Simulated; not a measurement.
# Rb2Ni: what a guessed cell relaxes into, part 2 of 4

The task: take a trial cell of Rb2Ni to zero force and stress.

DFT PBE, scalar-relativistic, plane waves, PAW. Earlier steps stand in the parts before.

### 3 A loose first relaxation

input.yaml

```yaml
crystal:
  lattice:
    - [2.11303054, 1.21995875, 6.98118072]
    - [-2.11303054, 1.21995875, 6.98118072]
    - [0.0, -2.43991751, 6.98118072]
  atoms:
    - { symbol: Rb, position: [0.25793001, 0.25793001, 0.25793001] }
    - { symbol: Rb, position: [0.74206999, 0.74206999, 0.74206999] }
    - { symbol: Ni, position: [0.0, 0.0, 0.0], spin: 2.0 }
basis:
  ecutwfc: 420
kpoints:
  mp_grid: { grid: [6, 6, 6] }
hamiltonian:
  xc: pbe
scf:
  occupations: { method: gaussian, width: 0.1 }
  lower_state_search: "off"
output:
  forces: true
  stress: true
  eigenvalues: true
  populations: true
magnetization:
  spin_polarized: true
relax:
  adjacent_minimum: "off"
  f_tol: 0.04
  max_steps: 70
  cell: { stress_tol: 0.4 }
```

The run is started by

```bash
$ dft run input.yaml --threads 1 --pin off --max-ram 2560MiB --backend cpu --events-out ev --progress --plain --runs-dir out
```

What it wrote:

```text
Warning: RAYON_NUM_THREADS=1 ignored (pool sized by the plan → 1); use --threads N
basis.fft_grid_basis auto: the FFT boxes are laid along the combinations [[1, 0, -1], [0, 1, -1], [0, 0, 1]] of the cell's own vectors, 4.226, 4.226 and 7.395 Å long. The dense box has 30×30×50 points. Along the cell's own vectors, as sized, it would have 50×50×50, 2.78 times as many. Of the 12 symmetry operations that the crystal satisfies within crystal.symmetry.tolerance (time reversal apart; of a slab, those that keep its plane) the dense box along the cell's own vectors carries 12, and the one as laid loses 8 of those. basis.fft_grid_basis: typed keeps the cell's own vectors: state it where this run's energies or levels are differenced outside the engine with another run's, or held beside a run that keeps those vectors.
Engine: dft, x86_64-unknown-linux-gnu
Pseudopotentials: kind: paw
Pseudopotential: Rb, paw, valence charge 9, recommended cutoff 420 eV (normal), Rb.paw
Pseudopotential: Ni, paw, valence charge 18, recommended cutoff 420 eV (normal), Ni.paw
Functional definition: PBE
  parameter kappa = 0.804
  parameter beta = 0.06672455060314922
  exchange = pbe_x(kappa = kappa, mu = beta*pi^2/3)
  correlation = pbe_c(beta = beta)
Crystal: 3 atoms, lattice volume = 107.977 Å³
Basis set: ecut = 420 eV, 2111 PW (Γ), FFT grids on a1−a3, a2−a3, a3, exchange–correlation on 60×60×100 points (8 copies of the dense FFT grid, shifted against one another)
Bands: 23, of which v1, the nominal top of the filled ones, is band 18 counted from 1 (17 counted from 0)
Symmetry: 12 space group operations
Space group: R-3m (ITA 166), of the structure as read, at distance tolerance 4.8e-5 Å
Magnetic group: BNS 166.97 (UNI 1327), of the structure as read, at distance tolerance 4.8e-5 Å
k-points: 32 of 216
Non-local potential: Rb, projectors of the file, l = 0: 3, l = 1: 2, l = 2: 2
Non-local potential: Ni, projectors of the file, l = 0: 3, l = 1: 2, l = 2: 3, l = 3: 1
PAW form: soft (Blöchl's): semilocal exchange-correlation on the pseudo side does not see the compensation charge
PAW one-centre angular grid: Rb, 110 points (default); XC on 64 Gauss nodes
PAW one-centre angular grid: Ni, 590 points (default); XC on 64 Gauss nodes
Initial density: superposition of atomic densities (chi_scale 0.1, normalization cell, long waves kept (reshape's long-wave potential 0.03 eV rms))
Starting moments: Σ|m| = 2 μB on 1 of 3 sites
Initial wavefunctions: pseudopotential atomic-orbital guess
Functional: x = pbe(κ = 0.804, μ = 0.2195149727645171), c = pbe(β = 0.06672455060314922)
SCF iter   1: F=—  HF=-12372.631725 eV  |F-HF|=—  |Δ(HF+E_count)|=         —  Δρ=1.36e-1 (↑2.67e-2 ↓1.36e-1)  dr2=1.41e1  dr2_m=6.40e0  M=0.001 μB ∫|m|=0.376 μB  β_m=0.30  ethr=3.10e-3  ⟨swp⟩=6.5  Hψ=7120  notcnv=0
preconditioner: auto → Resta (q_TF=auto, 2.272 Å⁻¹)  ε∞=4.3  [insulator: Δε(μ)=0.223 eV  Ē_g=9.582 eV  σ=0.100 eV  W_gap=0.83  n_scr=22 (ndim 8)  ℏωp=17.5 eV  f_vac=0.000  D(μ)=0.05/eV (n_scr^D=0)  ε∞_Penn≈4.3]
spin=Collinear: Resta preconditioning applied to the charge; magnetization (m = ρ↑ − ρ↓) channel mixes plain (no charge-response kernel on spin).
SCF iter   2: F=—  HF=-12372.521757 eV  |F-HF|=—  |Δ(HF+E_count)|=   1.10e-1  Δρ=9.64e-2 (↑9.64e-2 ↓9.43e-2)  dr2=3.16e1  dr2_m=3.51e-2  M=1.762 μB ∫|m|=2.259 μB  β_m=0.30  ethr=3.10e-3  ⟨swp⟩=3.7  Hψ=3921  notcnv=0  defer=60
preconditioner: auto → Kerker (q_TF=auto, 2.272 Å⁻¹)  [metal: Δε(μ)=0.001 eV  Ē_g=8.705 eV  σ=0.100 eV  W_gap=0.01  n_scr=22 (ndim 8)  ℏωp=17.5 eV  f_vac=0.016  D(μ)=10.81/eV (n_scr^D=134)]
spin=Collinear: Kerker preconditioning applied to the charge; magnetization (m = ρ↑ − ρ↓) channel mixes plain (no charge-response kernel on spin).
SCF iter   3: F=—  HF=-12371.573950 eV  |F-HF|=—  |Δ(HF+E_count)|=   9.48e-1  Δρ=1.12e-1 (↑4.19e-2 ↓1.12e-1)  dr2=6.91e0  dr2_m=5.84e0  M=0.012 μB ∫|m|=0.522 μB  β_m=0.30  ethr=3.10e-3  ⟨swp⟩=3.0  Hψ=3691  notcnv=0  defer=4
Mixer restart at iter 3: flushing history
spin-set hold released at iteration 3 (the charge has settled, or the pull on large starting moments outlasts its swing): the magnetisation degrees of freedom join the quasi-Newton model from the next iteration; the mixer history was flushed
SCF iter   4: F=—  HF=-12371.600640 eV  |F-HF|=—  |Δ(HF+E_count)|=   2.67e-2  Δρ=6.18e-2 (↑6.18e-2 ↓1.23e-2)  dr2=3.29e0  dr2_m=7.27e-1  M=0.543 μB ∫|m|=1.168 μB  β_m=0.30  ethr=3.10e-3  ⟨swp⟩=3.0  Hψ=3778  notcnv=0  defer=58
SCF iter   5: F=—  HF=-12371.867712 eV  |F-HF|=—  |Δ(HF+E_count)|=   2.67e-1  Δρ=8.80e-2 (↑1.50e-2 ↓8.80e-2)  dr2=6.60e0  dr2_m=2.59e0  M=0.012 μB ∫|m|=0.369 μB  β_m=0.13  ethr=3.10e-3  ⟨swp⟩=2.2  Hψ=3356  notcnv=0  defer=16
SCF iter   6: F=—  HF=-12371.444965 eV  |F-HF|=—  |Δ(HF+E_count)|=   4.23e-1  Δρ=3.28e-2 (↑2.52e-2 ↓3.28e-2)  dr2=7.50e-1  dr2_m=8.12e-1  M=0.135 μB ∫|m|=0.534 μB  β_m=0.25  ethr=3.10e-3  ⟨swp⟩=2.4  Hψ=2626  notcnv=0  defer=52
SCF iter   7: F=—  HF=-12371.477175 eV  |F-HF|=—  |Δ(HF+E_count)|=   3.22e-2  Δρ=2.41e-2 (↑4.69e-3 ↓2.41e-2)  dr2=1.05e0  dr2_m=1.86e-1  M=0.053 μB ∫|m|=0.322 μB  β_m=0.26  ethr=2.08e-3  ⟨swp⟩=2.1  Hψ=2069  notcnv=0  defer=42
SCF iter   8: F=—  HF=-12371.595179 eV  |F-HF|=—  |Δ(HF+E_count)|=   1.18e-1  Δρ=3.90e-2 (↑4.08e-3 ↓3.90e-2)  dr2=2.54e0  dr2_m=3.16e-1  M=0.004 μB ∫|m|=0.256 μB  β_m=0.20  ethr=2.08e-3  ⟨swp⟩=2.1  Hψ=1766  notcnv=0  defer=42  recentre
SCF iter   9: F=—  HF=-12371.844377 eV  |F-HF|=—  |Δ(HF+E_count)|=   2.49e-1  Δρ=5.69e-2 (↑4.41e-3 ↓5.69e-2)  dr2=4.86e0  dr2_m=7.14e-1  M=0.011 μB ∫|m|=0.239 μB  β_m=0.15  ethr=2.08e-3  ⟨swp⟩=2.2  Hψ=2130  notcnv=0  defer=49
SCF iter  10: F=—  HF=-12371.524314 eV  |F-HF|=—  |Δ(HF+E_count)|=   3.20e-1  Δρ=2.90e-2 (↑3.39e-3 ↓2.90e-2)  dr2=1.54e0  dr2_m=2.27e-1  M=0.031 μB ∫|m|=0.284 μB  β_m=0.11  ethr=2.08e-3  ⟨swp⟩=2.9  Hψ=2139  notcnv=0  defer=50
SCF iter  11: F=—  HF=-12371.632819 eV  |F-HF|=—  |Δ(HF+E_count)|=   1.09e-1  Δρ=4.94e-2 (↑6.26e-3 ↓4.94e-2)  dr2=3.05e0  dr2_m=7.38e-1  M=0.021 μB ∫|m|=0.309 μB  β_m=0.05  ethr=2.08e-3  ⟨swp⟩=1.7  Hψ=2022  notcnv=0  defer=43  recentre
SCF iter  12: F=—  HF=-12371.623758 eV  |F-HF|=—  |Δ(HF+E_count)|=   9.06e-3  Δρ=4.47e-2 (↑4.10e-3 ↓4.47e-2)  dr2=2.80e0  dr2_m=5.53e-1  M=0.021 μB ∫|m|=0.270 μB  β_m=0.02  ethr=2.08e-3  ⟨swp⟩=1.0  Hψ=1466  notcnv=0  defer=43
SCF iter  13: F=—  HF=-12371.448035 eV  |F-HF|=—  |Δ(HF+E_count)|=   1.76e-1  Δρ=2.06e-2 (↑7.65e-3 ↓2.06e-2)  dr2=9.38e-1  dr2_m=1.77e-1  M=0.049 μB ∫|m|=0.332 μB  β_m=0.04  ethr=2.08e-3  ⟨swp⟩=2.5  Hψ=1932  notcnv=0  defer=43
SCF iter  14: F=—  HF=-12371.413035 eV  |F-HF|=—  |Δ(HF+E_count)|=   3.50e-2  Δρ=1.03e-2 (↑7.70e-3 ↓1.03e-2)  dr2=3.33e-1  dr2_m=3.47e-3  M=0.167 μB ∫|m|=0.250 μB  β_m=0.14  ethr=2.08e-3  ⟨swp⟩=2.7  Hψ=2397  notcnv=0  defer=49
SCF iter  15: F=—  HF=-12371.398787 eV  |F-HF|=—  |Δ(HF+E_count)|=   1.42e-2  Δρ=4.49e-3 (↑2.05e-3 ↓4.49e-3)  dr2=6.34e-2  dr2_m=3.01e-3  M=0.092 μB ∫|m|=0.166 μB  β_m=0.57  ethr=9.24e-4  ⟨swp⟩=2.0  Hψ=1809  notcnv=0  defer=46
SCF iter  16: F=—  HF=-12371.398108 eV  |F-HF|=—  |Δ(HF+E_count)|=   6.78e-4  Δρ=3.81e-3 (↑2.29e-3 ↓3.81e-3)  dr2=5.16e-2  dr2_m=1.27e-3  M=0.098 μB ∫|m|=0.161 μB  β_m=0.79  ethr=1.76e-4  ⟨swp⟩=1.2  Hψ=1787  notcnv=0  defer=39
SCF iter  17: F=—  HF=-12371.396965 eV  |F-HF|=—  |Δ(HF+E_count)|=   1.14e-3  Δρ=1.70e-3 (↑5.05e-4 ↓1.70e-3)  dr2=2.11e-3  dr2_m=1.08e-3  M=0.141 μB ∫|m|=0.204 μB  β_m=0.87  ethr=1.43e-4  ⟨swp⟩=1.2  Hψ=1449  notcnv=0  defer=39
SCF iter  18: F=—  HF=-12371.399272 eV  |F-HF|=—  |Δ(HF+E_count)|=   2.31e-3  Δρ=2.61e-3 (↑2.42e-3 ↓2.61e-3)  dr2=2.43e-2  dr2_m=3.94e-5  M=0.142 μB ∫|m|=0.215 μB  β_m=0.87  ethr=5.85e-6  ⟨swp⟩=2.2  Hψ=2597  notcnv=0  defer=39
SCF iter  19: F=—  HF=-12371.398312 eV  |F-HF|=—  |Δ(HF+E_count)|=   9.61e-4  Δρ=8.51e-4 (↑8.51e-4 ↓7.02e-4)  dr2=2.40e-3  dr2_m=4.03e-5  M=0.159 μB ∫|m|=0.247 μB  β_m=0.93  ethr=5.85e-6  ⟨swp⟩=2.0  Hψ=1825  notcnv=0  defer=39
SCF iter  20: F=—  HF=-12371.398348 eV  |F-HF|=—  |Δ(HF+E_count)|=   3.67e-5  Δρ=1.81e-4 (↑3.24e-5 ↓1.81e-4)  dr2=1.73e-5  dr2_m=8.60e-6  M=0.169 μB ∫|m|=0.272 μB  β_m=0.97  ethr=5.85e-6  ⟨swp⟩=1.5  Hψ=1576  notcnv=0  defer=39
SCF iter  21: F=—  HF=-12371.398360 eV  |F-HF|=—  |Δ(HF+E_count)|=   1.16e-5  Δρ=8.21e-5 (↑8.21e-5 ↓7.25e-5)  dr2=1.79e-5  dr2_m=1.42e-7  M=0.169 μB ∫|m|=0.276 μB  β_m=0.88  ethr=4.81e-8  ⟨swp⟩=2.0  Hψ=2609  notcnv=0  defer=39
SCF iter  22: F=—  HF=-12371.398359 eV  |F-HF|=—  |Δ(HF+E_count)|=   3.25e-7  Δρ=2.98e-5 (↑2.98e-5 ↓7.97e-6)  dr2=9.80e-7  dr2_m=1.98e-7  M=0.170 μB ∫|m|=0.278 μB  β_m=0.94  ethr=4.81e-8  ⟨swp⟩=1.5  Hψ=1544  notcnv=0  defer=39
SCF iter  23: F=—  HF=-12371.398360 eV  |F-HF|=—  |Δ(HF+E_count)|=   4.46e-7  Δρ=2.75e-5 (↑1.84e-5 ↓2.75e-5)  dr2=1.86e-6  dr2_m=2.20e-8  M=0.170 μB ∫|m|=0.279 μB  β_m=0.94  ethr=2.72e-9  ⟨swp⟩=2.1  Hψ=1856  notcnv=0  defer=39
SCF iter  24: F=—  HF=-12371.398360 eV  |F-HF|=—  |Δ(HF+E_count)|=   5.88e-8  Δρ=6.93e-6 (↑6.13e-6 ↓6.93e-6)  dr2=1.49e-7  dr2_m=4.37e-10  M=0.170 μB ∫|m|=0.279 μB  β_m=0.75  ethr=2.72e-9  ⟨swp⟩=1.6  Hψ=1504  notcnv=0  defer=39
iter 25 did not close the SCF: its close was put off for a magnetic moment that had not settled (scf_convergence_deferred on its scf_iter line)
SCF iter  25: F=-12371.398360 eV  HF=-12371.398360 eV  |F-HF|=1.42e-10  |Δ(HF+E_count)|=   2.36e-9  Δρ=1.47e-6 (↑4.36e-7 ↓1.47e-6)  dr2=2.00e-9  dr2_m=7.20e-10  M=0.170 μB ∫|m|=0.279 μB  β_m=0.88  ethr=2.78e-10  ⟨swp⟩=7.7  Hψ=5687  notcnv=0
SCF iter  26: F=-12371.398360 eV  HF=-12371.398360 eV  |F-HF|=5.82e-11  |Δ(HF+E_count)|=   1.99e-9  Δρ=2.95e-7 (↑1.62e-7 ↓2.95e-7)  dr2=2.58e-10  dr2_m=8.44e-12  M=0.170 μB ∫|m|=0.279 μB  ethr=5.54e-12  ⟨swp⟩=1.6  Hψ=3940  notcnv=0
SCF 1 converged in 26 iterations: F = -12371.398360 eV  dr2 = 2.58e-10
relax step   1: F+E_penalty+E_count = -12371.39835987 eV  Δ(F+E_penalty+E_count) = +0.000e0 eV  max|allowed force component| = 8.984e-1 eV/Å  Δτ_max = 0.0000 Å  P = +6.019 GPa  Ω = 107.977 Å³  (26 SCF iters, dr2 threshold 1.00e-7 eV, accepted)
[... from here on, the SCF cycles and remarks between the steps are left out ...]
relax step   2: F+E_penalty+E_count = -12371.91003879 eV  Δ(F+E_penalty+E_count) = -5.117e-1 eV  max|allowed force component| = 2.046e-1 eV/Å  Δτ_max = 0.1414 Å  P = +2.704 GPa  Ω = 121.135 Å³  energy of the carried Pulay correction = -4.153e-4 eV  (21 SCF iters, dr2 threshold 3.00e-7 eV, accepted)
relax step   3: F+E_penalty+E_count = -12372.10006767 eV  Δ(F+E_penalty+E_count) = -1.900e-1 eV  max|allowed force component| = 5.394e-2 eV/Å  Δτ_max = 0.0328 Å  P = +1.230 GPa  Ω = 136.991 Å³  energy of the carried Pulay correction = -8.570e-4 eV  (18 SCF iters, dr2 threshold 3.00e-7 eV, accepted)
relax step   4: F+E_penalty+E_count = -12372.15936852 eV  Δ(F+E_penalty+E_count) = -5.930e-2 eV  max|allowed force component| = 7.978e-3 eV/Å  Δτ_max = 0.0572 Å  P = -0.090 GPa  Ω = 153.506 Å³  energy of the carried Pulay correction = -1.261e-3 eV  (16 SCF iters, dr2 threshold 3.00e-7 eV, accepted)
relax step   5: F+E_penalty+E_count = -12372.20697666 eV  Δ(F+E_penalty+E_count) = -4.761e-2 eV  max|allowed force component| = 6.847e-3 eV/Å  Δτ_max = 0.0000 Å  P = +0.547 GPa  Ω = 153.506 Å³  stress off target by 6.90e-1 GPa  SCF on the basis re-selected at this cell (its energy is not comparable with the rows above)  (16 SCF iters)
relax step   6: F+E_penalty+E_count = -12372.22880190 eV  Δ(F+E_penalty+E_count) = -2.183e-2 eV  max|allowed force component| = 4.358e-3 eV/Å  Δτ_max = 0.0298 Å  P = +0.260 GPa  Ω = 161.550 Å³  energy of the carried Pulay correction = -3.317e-4 eV  (12 SCF iters, dr2 threshold 3.00e-7 eV, accepted)
relax step   7: F+E_penalty+E_count = -12372.23702481 eV  Δ(F+E_penalty+E_count) = -8.223e-3 eV  max|allowed force component| = 7.849e-3 eV/Å  Δτ_max = 0.0373 Å  P = -0.003 GPa  Ω = 170.493 Å³  energy of the carried Pulay correction = -8.815e-4 eV  (14 SCF iters, accepted)
relax step   8: F+E_penalty+E_count = -12372.23742315 eV  Δ(F+E_penalty+E_count) = -3.983e-4 eV  max|allowed force component| = 7.879e-3 eV/Å  Δτ_max = 0.0000 Å  P = -0.005 GPa  Ω = 170.493 Å³  stress off target by 5.56e-2 GPa  SCF on the basis re-selected at this cell (its energy is not comparable with the rows above)  (14 SCF iters)
basis re-selected at this cell: Δ(F+E_penalty+E_count) = -3.983e-4 eV, ΔP = -0.002 GPa vs the last step (what re-selecting the basis moved, of the pressure what is left beyond the Pulay correction that the steps carried, after the strain that the cell walked since its last selection, with what the two solves' SCF thresholds leave and, on support functions, any second-order correction that the steps lacked; it is no measure of the basis error at this ecutwfc). The dense FFT grid was sized anew with the basis: this SCF ran on 36×36×60 points, the steps before it on 36×36×54, so part of this shift can come from that change (see relax.cell in the input reference). This SCF's stress stands 5.56e-2 GPa from its target on what of the cell is left free (relax.cell.stress_tol is 4.00e-1 GPa) and its largest allowed force component is 7.88e-3 eV/Å (relax.f_tol is 4.00e-2 eV/Å): within both
SCF converged after 14 iterations
Magnetization: 0.4456 μB (18.2228 up, 17.7772 down)
Absolute magnetization: 0.6331 μB (∫|ρ↑−ρ↓|, with the PAW one-centre terms)
Spin contamination: 0.0433 ħ² per cell (⟨S²⟩ above its minimum at these occupations)
Per-site moments (μB) at R_I (Å): [(-0.006342477429450297, 1.3982449351974238), (-0.006342477429450307, 1.3982449351974238), (0.5351249794343167, 1.3982449351974238)]
Free energy (F): -12372.237423 eV
Harris-Foulkes:  -12372.237423 eV  (|F-HF|=4.20e-10)
Internal energy: -12372.199199 eV  (E = F + TS)
E sigma→0 (E₀):  -12372.218311 eV
Entropy (-TS):   -0.038224 eV (-12.741 meV/atom)
Fermi energy:    3.109018 eV
--- Per-component energies (eV) ---
  E_band       = -731.896954
  E_kinetic    = 668.911752
  E_local      = -7991.362490  (includes V_loc(G=0)·N_el)
  E_nonlocal   = 995.708343
  E_hartree    = 3296.573295
  E_xc         = -341.330054
  E_vxc        = -376.777522  (∫ρ·V_xc dr)
  E_paw        = -6877.757016  (= ΣΔE_a)
  E_vpaw       = -621.525727  (= ΣTr[D̂ρ^β])
  E_aug_tail   = 0.000508  (compensation charges beyond the density's cutoff)
  E_ewald      = -2122.943536
  E_smearing   = -0.038224  (= −TS)
  E_closure    = -0.000000  (closes the sum)
  Σ components = -12372.237423   (vs F -12372.237423, Δ=0.00e0)
--- Forces (eV/Å), atoms counted from 1 ---
  atom   1  Rb     0.00000000    -0.00000000     0.00787914
  atom   2  Rb     0.00000000     0.00000000    -0.00787914
  atom   3  Ni    -0.00000000     0.00000000     0.00000000
  max |Σ_I F_I| component: 9.25e-18 eV/Å
--- Stress (GPa, compression-positive) ---
        0.020129       0.000000      -0.000000
        0.000000       0.020129       0.000000
       -0.000000       0.000000      -0.055607
  P = ⅓ Tr σ = -0.0051 GPa (-0.051 kbar)
--- Band table (eV; the first three rows and the last of 64) ---
  k-point 0 ↑: bands = ["-98.8178", "-59.2893", "-59.2390", "-59.2390", "-25.0729", "-25.0624", "-9.3084", "-9.1502", "-9.1502", "-9.1376", "-9.1165", "-9.1165", "0.4483", "2.3170", "2.3170", "2.4862", "2.5211", "2.5211", "3.3845", "3.6835", "5.8902", "5.8902", "7.2590"]
  k-point 1 ↑: bands = ["-98.8178", "-59.2893", "-59.2390", "-59.2390", "-25.0715", "-25.0624", "-9.2961", "-9.1759", "-9.1550", "-9.1407", "-9.1363", "-9.1214", "0.6990", "2.3051", "2.3236", "2.4850", "2.5138", "2.5441", "3.4992", "3.8796", "5.3807", "5.9625", "6.6860"]
  k-point 2 ↑: bands = ["-98.8178", "-59.2893", "-59.2390", "-59.2390", "-25.0684", "-25.0628", "-9.2686", "-9.2193", "-9.1768", "-9.1647", "-9.1553", "-9.1312", "1.3218", "2.3060", "2.3368", "2.4509", "2.5477", "2.5908", "3.6157", "4.2238", "4.9288", "5.7798", "6.0248"]
  k-point 31 ↓: bands = ["-98.2298", "-58.6928", "-58.6740", "-58.6740", "-25.0748", "-25.0672", "-9.2741", "-9.1860", "-9.1502", "-9.1502", "-9.1269", "-9.1269", "0.7418", "2.1122", "2.7900", "2.8155", "2.8155", "3.0374", "3.0374", "5.3593", "6.0320", "6.0320", "6.5519"]
--- Relaxed structure (6 steps of the walk, 6 accepted, 2 SCFs on fresh bases) ---
  F+E_penalty+E_count = -12372.23742315 eV   max|allowed force component| = 7.879e-3 eV/Å   (the final SCF, on the basis selected at the relaxed cell)
  cell:  # Å, volume = 170.4927 Å³
    - [2.5250536821653866, 1.4578404212735763, 7.7192273908122075]
    - [-2.5250536821653866, 1.4578404212735763, 7.7192273908122075]
    - [2.6054767457478566e-33, -2.9156808480757492, 7.719227389768085]
  atoms:
    - { symbol: Rb, position: [0.2586796951433037, 0.2586796951433037, 0.25867969514330363] }
    - { symbol: Rb, position: [0.7413203048566963, 0.7413203048566963, 0.7413203048566963] }
    - { symbol: Ni, position: [5.521904121875024e-19, 5.521904121875021e-19, 5.521904114973586e-19] }
--- Löwdin populations: 3 sites ---
  site symbol       q [e]    m [muB]
     0     Rb      8.5993    -0.0271
     1     Rb      8.5993    -0.0271
     2     Ni     18.4551     0.5398
  spilling = 0.009620 (of n_electrons = 36.000000)
```

Run time: 66 s. Hardware: 1 thread of Intel Xeon 6975P-C (Granite Rapids), shared host; peak memory 0.58 GiB.

Relaxation path:

```csv
step,energy from step 1 (eV/cell),largest force component (eV/Å),pressure (GPa),volume (Å³)
1,0.0000,0.8984,6.02,107.98
2,-0.5117,0.2046,2.70,121.13
3,-0.7017,0.0539,1.23,136.99
4,-0.7610,0.0080,-0.09,153.51
5,-0.8086,0.0068,0.55,153.51
6,-0.8304,0.0044,0.26,161.55
7,-0.8387,0.0078,0.00,170.49
8,-0.8391,0.0079,-0.01,170.49
```

Step 1 is the start. Steps 5, 8 each repeat the geometry before them on a plane-wave basis chosen anew, so the energy can jump there without any move.

Lengths and angles in the start's conventional setting:

|  | before | after | change |
| --- | --- | --- | --- |
| a (Å) | 4.226 | 5.050 | +19.5 % |
| b (Å) | 4.226 | 5.050 | +19.5 % |
| c (Å) | 20.944 | 23.158 | +10.6 % |
| volume (Å³/atom) | 35.99 | 56.83 | +57.9 % |
| shortest distance (Å) | 2.906 | 3.390 | +16.6 % |
| space group (0.01 Å) | R-3m | R-3m | same |

The run keeps the 12 symmetry operations of the start, so it could not have lowered the symmetry.

By site:

```csv
atom,moment in the atom's sphere (μB),Löwdin electrons
Rb1,-0.01,8.60
Rb2,-0.01,8.60
Ni3,0.54,18.46
```

The Löwdin counts miss 0.35 of the 36 electrons, which the atomic orbitals do not span, so they are no charges.

[end of part 2 of 4]
